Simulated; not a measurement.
# YbNi2: the cost of one run

Computed with an electronic-structure code (DFT PBE+U (U_eff = 6 eV on Yb 4f), scalar-relativistic, plane waves, PAW, unless a step's input says otherwise).

7 further runs of the same task are left out: 1 that didn't finish, 6 set aside as unsound or not needed.

## 1. The starting structure

The structure is cubic, space group Fd-3m (No. 227). The conventional cell has a = 7.099 Å, b = 7.099 Å, c = 7.099 Å, α = 90.00°, β = 90.00°, γ = 90.00°. Yb (site symmetry -43m) is surrounded by 12 Ni at 2.94 Å and 4 Yb at 3.07 Å. Ni (site symmetry -3m) is surrounded by 6 Ni at 2.51 Å.

As a file:

```xyz
6
Lattice="0.0000 3.5495 3.5495 3.5495 0.0000 3.5495 3.5495 3.5495 0.0000" Properties=species:S:1:pos:R:3 pbc="T T T"
Yb    0.0000    0.0000    0.0000
Yb    1.7748    1.7748    1.7748
Ni    4.4369    4.4369    4.4369
Ni    4.4369    2.6621    2.6621
Ni    2.6621    2.6621    4.4369
Ni    2.6621    4.4369    2.6621
```

Starting moments: Ni 0.80 μB.

## 2. First run, at the start cell

input.yaml reads:

```yaml
crystal:
  lattice:
    - [0.0, 3.5495, 3.5495]
    - [3.5495, 0.0, 3.5495]
    - [3.5495, 3.5495, 0.0]
  atoms:
    - { symbol: Yb, position: [0.0, 0.0, 0.0] }
    - { symbol: Yb, position: [0.25, 0.25, 0.25] }
    - { symbol: Ni, position: [0.625, 0.625, 0.625], spin: 0.8 }
    - { symbol: Ni, position: [0.125, 0.625, 0.625], spin: 0.8 }
    - { symbol: Ni, position: [0.625, 0.625, 0.125], spin: 0.8 }
    - { symbol: Ni, position: [0.625, 0.125, 0.625], spin: 0.8 }
basis:
  ecutwfc: 420
  ecutrho_ratio: 4
kpoints:
  mp_grid: { grid: [4, 4, 4] }
hamiltonian:
  xc: pbe
  hubbard: { sites: [{ species: Yb, l: f, u_eff: 6.0 }] }
scf:
  occupations: { method: gaussian, width: 0.05 }
output:
  forces: true
  stress: true
  eigenvalues: true
  populations: true
  hubbard: { sites: [{ species: Yb, l: f }] }
magnetization:
  spin_polarized: true
```

Started as:

```console
> dft run input.yaml --threads 8 --pin off --max-ram 22528MiB --backend cpu --events-out ev --progress --plain --runs-dir out
```

What time and memory should one allow on 8 threads of Arm Neoverse V1, shared host?

About 8 s, with a peak of 0.65 GiB.
